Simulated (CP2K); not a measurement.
Crystal: NiMoIrPdW.

```xyz
5
Lattice="4.1467 0.0000 0.0000 -2.0734 3.5911 0.0000 0.0000 0.0000 5.4163" Properties=species:S:1:pos:R:3 pbc="T T T"
Ni    0.0000    0.0000    0.1203
Mo    2.0734    1.1970    2.4913
Pd    0.0000    2.3941    4.0406
Ir    0.0000    2.3941    1.3888
W     2.0734    1.1970    5.4155
```

The cell was built by a generator and needn't be a form met in nature.

Base run:

| Quantity | Value |
| --- | --- |
| Program | CP2K 2026.2 |
| Functional | LDA |
| Potentials or basis | GTH_POTENTIALS Ni GTH-PBE-q18, Pd GTH-PBE-q18, Ir GTH-PBE-q17, W GTH-PBE-q14; POTENTIAL_UZH Mo GTH-PBE-q14; TZVP-MOLOPT-SR-GTH, TZVP-MOLOPT-PBE-GTH basis |
| Density cutoff | 13606 eV |
| k mesh | 7 × 7 × 5 |
| Occupations | fermi-dirac, width 0.05 eV |
| Spin | collinear spin, ferromagnetic start |
| Starting moments | [1.0, 1.0, 0.0, 0.6, 0.0] μB |

Its results: pressure -11.9 GPa; largest force 0.298 eV/Å.

The run is repeated on the same cell with these changes: functional from LDA to PBEsol. What comes out?

Pressure -7.7 GPa; largest force 0.304 eV/Å.

PBEsol binds less tightly than LDA, so the same cell stands under more pressure.

Caveats: the potentials were made for another functional, which shifts forces and pressure; the basis of atomic orbitals isn't converged, which shifts pressures, moduli and gaps.

Wall times with 5 atoms in the input: LDA band structure, 6.8 min; PBEsol band structure, 7.4 min. They ran on 4 MPI ranks of Intel Xeon Platinum 8375C (Ice Lake). Launch command: `OMP_NUM_THREADS=1 mpirun -n 4 cp2k.psmp -i nimoirpdw_bands.inp -o nimoirpdw_bands.out`. This isn't a like-for-like benchmark. The hosts were shared with other jobs, which can slow a run.
